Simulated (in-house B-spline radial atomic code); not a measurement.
**Cn⁴¹⁺: excited configurations**

How much energy does it take to promote electrons of Cn⁴¹⁺ to other shells? Each configuration is solved by itself and compared with the reference.

Method: Dirac-Hartree-Fock, average of configuration, Fermi nucleus, basis-set limit. Code: in-house B-spline radial atomic code version 1.

## 1. What is computed

```
element       : copernicium (Z = 112)
charge        : +41
electrons     : 71
configuration : [Xe] 4f14 5d3
Hamiltonian   : Dirac-Coulomb
nucleus       : Fermi, rms radius 6.072 fm
```

The outer shells:

[Xe] 4f14 5d3
```
[Xe] core
4f [↑↓][↑↓][↑↓][↑↓][↑↓][↑↓][↑↓]
5d [↑ ][↑ ][↑ ][  ][  ]
```

The boxes draw the filling by Hund's rule, which heavy ions in jj coupling don't follow; these runs average over all states of the configuration.

The configuration is taken from the isoelectronic series, and need not be the lowest at this charge.

Input settings:

```ini
Z = 112
electrons = 71.0
configuration = [Xe] 4f14 5d3
hamiltonian = dirac
method = hf
spin_polarised = False
nucleus = fermi
rms_radius = 6.071585889341805
mass_number = 285
atomic_mass = 285.177227
speed_of_light = 137.035999084
```

This reference run was done before. Its total energy is -46482.225330 hartree, and its levels are (the highest eight at most):

```
orbital  occupation  energy (eV)  <r> (bohr)
  4d5/2           6     -2930.01      0.2659
  4f5/2           6     -2429.49      0.2439
  4f7/2           8     -2391.92      0.2489
  5s1/2           2     -2090.48      0.4334
  5p1/2           2     -1968.52      0.4365
  5p3/2           4     -1710.47      0.4986
  5d3/2         1.2     -1537.29      0.5081
  5d5/2         1.8     -1495.86      0.5239
```

## 2. Run with [Xe] 4f13 5d3 8f1

Changes to the settings of step 1:

```diff
@@ -2,3 +2,3 @@
 electrons = 71.0
-configuration = [Xe] 4f14 5d3
+configuration = [Xe] 4f13 5d3 8f1
 hamiltonian = dirac
```

From the run's result record (rounded, not every field):

```text
{
  "status": "converged",
  "iterations": 9,
  "energy [hartree]": {"total": -46410.1079385, "kinetic": 66532.3403578, "nuclear": -124723.755022, "coulomb": 12388.5196826, "exact_exchange": -607.212957331},
  "breit [hartree]": {"gaunt": 88.11929, "retardation": -8.87851, "frequency_dependence": -2.560619},
  "qed [hartree]": {"uehling": -30.9812, "wichmann_kroll": 1.957632},
  "recoil [hartree]": 0.04360384,
  "orbitals [hartree, bohr; first row names the columns]": [
    ["name", "occ", "eps", "<r>"],
    ["1s1/2", 2.0, -7127.0488, 0.0098231],
    ["2s1/2", 2.0, -1501.123, 0.040264],
    ["2p1/2", 2.0, -1461.9722, 0.03127],
    ["2p3/2", 4.0, -1063.3322, 0.044622],
    ["3s1/2", 2.0, -446.37093, 0.10658],
    ["3p1/2", 2.0, -427.6227, 0.098577],
    ["3p3/2", 4.0, -330.26353, 0.12212],
    ["3d3/2", 4.0, -301.38596, 0.10421],
    ["3d5/2", 6.0, -284.81904, 0.11061],
    ["4s1/2", 2.0, -166.64742, 0.22715],
    ["4p1/2", 2.0, -157.48507, 0.22256],
    ["4p3/2", 4.0, -128.83525, 0.26302],
    ["4d3/2", 4.0, -114.62358, 0.25397],
    ["4d5/2", 6.0, -109.8982, 0.26463],
    ["5s1/2", 2.0, -78.405395, 0.43044],
    ["5p1/2", 2.0, -73.909195, 0.43322],
    ["5p3/2", 4.0, -64.234113, 0.49437],
    ["4f5/2", 5.5714, -91.705331, 0.24217],
    ["4f7/2", 7.4286, -90.304721, 0.24706],
    ["5d3/2", 1.2, -57.848928, 0.50283],
    ["5d5/2", 1.8, -56.285905, 0.51838],
    ["8f5/2", 0.42857, -16.176653, 1.8113],
    ["8f7/2", 0.57143, -16.097494, 1.8208]
  ],
  "sum_r [bohr^k]": {"-1": 1114.495, "1": 17.11823, "2": 9.014518},
  "energy_minus_base [hartree]": 72.1173915
}
```

Wall time 1.2 s (1 thread, shared host).

energy_minus_base is the energy less that of the reference run.

## 3. Configuration [Xe] 4f13 5d3 7d1

Changes to the settings of step 2:

```diff
@@ -2,3 +2,3 @@
 electrons = 71.0
-configuration = [Xe] 4f13 5d3 8f1
+configuration = [Xe] 4f13 5d3 7d1
 hamiltonian = dirac
```

Main fields:

```text
{
  "status": "converged",
  "iterations": 9,
  "energy [hartree]": {"total": -46418.006847, "kinetic": 66540.639687, "nuclear": -124758.532343, "coulomb": 12407.2009008, "exact_exchange": -607.315091857},
  "breit [hartree]": {"gaunt": 88.13053, "retardation": -8.880393, "frequency_dependence": -2.56069},
  "qed [hartree]": {"uehling": -30.98097, "wichmann_kroll": 1.957617},
  "recoil [hartree]": 0.04361269,
  "orbitals [hartree, bohr; first row names the columns]": [
    ["name", "occ", "eps", "<r>"],
    ["1s1/2", 2.0, -7126.7363, 0.0098231],
    ["2s1/2", 2.0, -1500.8198, 0.040264],
    ["2p1/2", 2.0, -1461.6656, 0.03127],
    ["2p3/2", 4.0, -1063.0318, 0.044622],
    ["3s1/2", 2.0, -446.09527, 0.10658],
    ["3p1/2", 2.0, -427.34452, 0.098579],
    ["3p3/2", 4.0, -329.99073, 0.12212],
    ["3d3/2", 4.0, -301.10903, 0.10421],
    ["3d5/2", 6.0, -284.54398, 0.11061],
    ["4s1/2", 2.0, -166.38761, 0.22716],
    ["4p1/2", 2.0, -157.22517, 0.22257],
    ["4p3/2", 4.0, -128.57789, 0.26304],
    ["4d3/2", 4.0, -114.36676, 0.25398],
    ["4d5/2", 6.0, -109.64232, 0.26464],
    ["5s1/2", 2.0, -78.165956, 0.43051],
    ["5p1/2", 2.0, -73.670572, 0.4333],
    ["5p3/2", 4.0, -64.000403, 0.49451],
    ["4f5/2", 5.5714, -91.446489, 0.24221],
    ["4f7/2", 7.4286, -90.046284, 0.2471],
    ["5d3/2", 1.2, -57.617405, 0.50288],
    ["5d5/2", 1.8, -56.055908, 0.51844],
    ["7d3/2", 0.4, -24.277833, 1.2401],
    ["7d5/2", 0.6, -23.866232, 1.2624]
  ],
  "sum_r [bohr^k]": {"-1": 1114.806, "1": 16.55678, "2": 7.060059},
  "energy_minus_base [hartree]": 64.2184829
}
```

It took 1.2 s on 1 thread, shared host.

## 4. Configuration [Xe] 4f13 5d3 7g1

Changes to the settings of step 3:

```diff
@@ -2,3 +2,3 @@
 electrons = 71.0
-configuration = [Xe] 4f13 5d3 7d1
+configuration = [Xe] 4f13 5d3 7g1
 hamiltonian = dirac
```

Main fields:

```text
{
  "status": "converged",
  "iterations": 9,
  "energy [hartree]": {"total": -46413.4542606, "kinetic": 66535.5316775, "nuclear": -124744.464586, "coulomb": 12402.7590649, "exact_exchange": -607.280417452},
  "breit [hartree]": {"gaunt": 88.11579, "retardation": -8.878014, "frequency_dependence": -2.560606},
  "qed [hartree]": {"uehling": -30.98119, "wichmann_kroll": 1.957631},
  "recoil [hartree]": 0.04361091,
  "orbitals [hartree, bohr; first row names the columns]": [
    ["name", "occ", "eps", "<r>"],
    ["1s1/2", 2.0, -7126.8637, 0.0098231],
    ["2s1/2", 2.0, -1500.9373, 0.040264],
    ["2p1/2", 2.0, -1461.7867, 0.03127],
    ["2p3/2", 4.0, -1063.1462, 0.044621],
    ["3s1/2", 2.0, -446.17401, 0.10658],
    ["3p1/2", 2.0, -427.42734, 0.098575],
    ["3p3/2", 4.0, -330.06219, 0.12212],
    ["3d3/2", 4.0, -301.18884, 0.10421],
    ["3d5/2", 6.0, -284.6205, 0.11061],
    ["4s1/2", 2.0, -166.4309, 0.22715],
    ["4p1/2", 2.0, -157.26933, 0.22256],
    ["4p3/2", 4.0, -128.61997, 0.26303],
    ["4d3/2", 4.0, -114.40945, 0.25398],
    ["4d5/2", 6.0, -109.68439, 0.26464],
    ["5s1/2", 2.0, -78.20695, 0.43055],
    ["5p1/2", 2.0, -73.71141, 0.43334],
    ["5p3/2", 4.0, -64.04449, 0.49455],
    ["4f5/2", 5.5714, -91.492477, 0.24219],
    ["4f7/2", 7.4286, -90.091688, 0.24708],
    ["5d3/2", 1.2, -57.660613, 0.50306],
    ["5d5/2", 1.8, -56.099483, 0.51862],
    ["7g7/2", 0.44444, -19.496258, 1.3681],
    ["7g9/2", 0.55556, -19.463986, 1.3711]
  ],
  "sum_r [bohr^k]": {"-1": 1114.68, "1": 16.67348, "2": 7.440152},
  "energy_minus_base [hartree]": 68.7710693
}
```

It took 1.4 s on 1 thread, shared host.

## 5. [Kr] 4d9 4f14 5s2 5p6 5d3 7g1

Changes to the settings of step 4:

```diff
@@ -2,3 +2,3 @@
 electrons = 71.0
-configuration = [Xe] 4f13 5d3 7g1
+configuration = [Kr] 4d9 4f14 5s2 5p6 5d3 7g1
 hamiltonian = dirac
```

Main fields:

```text
{
  "status": "converged",
  "iterations": 9,
  "energy [hartree]": {"total": -46392.3667224, "kinetic": 66508.7197809, "nuclear": -124699.003214, "coulomb": 12404.1233005, "exact_exchange": -606.206590213},
  "breit [hartree]": {"gaunt": 88.00054, "retardation": -8.859852, "frequency_dependence": -2.558973},
  "qed [hartree]": {"uehling": -30.98251, "wichmann_kroll": 1.957711},
  "recoil [hartree]": 0.04360523,
  "orbitals [hartree, bohr; first row names the columns]": [
    ["name", "occ", "eps", "<r>"],
    ["1s1/2", 2.0, -7127.2795, 0.0098231],
    ["2s1/2", 2.0, -1501.2231, 0.04026],
    ["2p1/2", 2.0, -1462.1165, 0.031267],
    ["2p3/2", 4.0, -1063.3927, 0.044614],
    ["3s1/2", 2.0, -446.08694, 0.10656],
    ["3p1/2", 2.0, -427.37309, 0.098552],
    ["3p3/2", 4.0, -329.95684, 0.12209],
    ["3d3/2", 4.0, -301.12671, 0.10428],
    ["3d5/2", 6.0, -284.53779, 0.1107],
    ["4s1/2", 2.0, -166.26643, 0.2272],
    ["4p1/2", 2.0, -157.07624, 0.22261],
    ["4p3/2", 4.0, -128.4576, 0.26315],
    ["4d3/2", 3.6, -114.38055, 0.25392],
    ["4d5/2", 5.4, -109.66515, 0.26456],
    ["4f5/2", 6.0, -91.318041, 0.24241],
    ["4f7/2", 8.0, -89.921784, 0.24731],
    ["5s1/2", 2.0, -78.179568, 0.43069],
    ["5p1/2", 2.0, -73.684807, 0.4335],
    ["5p3/2", 4.0, -64.024576, 0.49468],
    ["5d3/2", 1.2, -57.635161, 0.50335],
    ["5d5/2", 1.8, -56.074565, 0.51893],
    ["7g7/2", 0.44444, -19.494332, 1.3684],
    ["7g9/2", 0.55556, -19.462194, 1.3713]
  ],
  "sum_r [bohr^k]": {"-1": 1114.274, "1": 16.66419, "2": 7.436013},
  "energy_minus_base [hartree]": 89.8586076
}
```

It took 1.4 s on 1 thread, shared host.

## 6. Run with [Xe] 4f13 5d3 9p1

Changes to the settings of step 5:

```diff
@@ -2,3 +2,3 @@
 electrons = 71.0
-configuration = [Kr] 4d9 4f14 5s2 5p6 5d3 7g1
+configuration = [Xe] 4f13 5d3 9p1
 hamiltonian = dirac
```

Main fields:

```text
{
  "status": "converged",
  "iterations": 9,
  "energy [hartree]": {"total": -46408.6650681, "kinetic": 66532.5066611, "nuclear": -124714.667007, "coulomb": 12380.7000796, "exact_exchange": -607.204802129},
  "breit [hartree]": {"gaunt": 88.12862, "retardation": -8.879665, "frequency_dependence": -2.561357},
  "qed [hartree]": {"uehling": -30.98178, "wichmann_kroll": 1.957677},
  "recoil [hartree]": 0.04360316,
  "orbitals [hartree, bohr; first row names the columns]": [
    ["name", "occ", "eps", "<r>"],
    ["1s1/2", 2.0, -7127.1383, 0.0098231],
    ["2s1/2", 2.0, -1501.2324, 0.040264],
    ["2p1/2", 2.0, -1462.0777, 0.03127],
    ["2p3/2", 4.0, -1063.4443, 0.044622],
    ["3s1/2", 2.0, -446.49309, 0.10658],
    ["3p1/2", 2.0, -427.74452, 0.098577],
    ["3p3/2", 4.0, -330.38515, 0.12212],
    ["3d3/2", 4.0, -301.50661, 0.10421],
    ["3d5/2", 6.0, -284.93998, 0.11061],
    ["4s1/2", 2.0, -166.76262, 0.22714],
    ["4p1/2", 2.0, -157.60065, 0.22255],
    ["4p3/2", 4.0, -128.94741, 0.263],
    ["4d3/2", 4.0, -114.7353, 0.25395],
    ["4d5/2", 6.0, -110.00918, 0.26461],
    ["5s1/2", 2.0, -78.507209, 0.43038],
    ["5p1/2", 2.0, -74.010645, 0.43315],
    ["5p3/2", 4.0, -64.332132, 0.49427],
    ["4f5/2", 5.5714, -91.818123, 0.24215],
    ["4f7/2", 7.4286, -90.417116, 0.24704],
    ["5d3/2", 1.2, -57.945189, 0.50272],
    ["5d5/2", 1.8, -56.381335, 0.51826],
    ["9p1/2", 0.33333, -15.293068, 2.0446],
    ["9p3/2", 0.66667, -14.385854, 2.1747]
  ],
  "sum_r [bohr^k]": {"-1": 1114.414, "1": 17.4312, "2": 10.36188},
  "energy_minus_base [hartree]": 73.5602618
}
```

Run time: 2.1 s. Hardware: 1 thread, shared host.

## 7. All configurations in order

| net move | configuration | energy above the reference (eV) | largest <r> (bohr) |
| --- | --- | --- | --- |
| 4f → 7d | [Xe] 4f13 5d3 7d1 | 1747.47 | 1.26 |
| 4f → 7g | [Xe] 4f13 5d3 7g1 | 1871.36 | 1.37 |
| 4f → 8f | [Xe] 4f13 5d3 8f1 | 1962.41 | 1.82 |
| 4f → 9p | [Xe] 4f13 5d3 9p1 | 2001.68 | 2.17 |
| 4d → 7g | [Kr] 4d9 4f14 5s2 5p6 5d3 7g1 | 2445.18 | 1.37 |

Quantum defects of the promoted electron, δ = n − ζ/√(−2ε) with ζ = 42 and ε its orbital energy in hartree:

| promotion | δ |
| --- | --- |
| 4f → 7d | 0.942 |
| 4f → 7g | 0.271 |
| 4f → 8f | 0.606 |
| 4f → 9p | 1.251 |
| 4d → 7g | 0.271 |

**Reading.** The energies run from 1747.47 eV (4f → 7d) to 2445.18 eV (4d → 7g). Koopmans' estimate of the ionisation threshold is 1495.86 eV; 5 configurations exceed it by over 2 % and could autoionise. Two partly filled shells share a symmetry and can mix in the average, which may lower the energy, for: 4f → 7d; 4f → 8f; 4d → 7g. These are averages over configurations, without correlation, not spectroscopic levels.
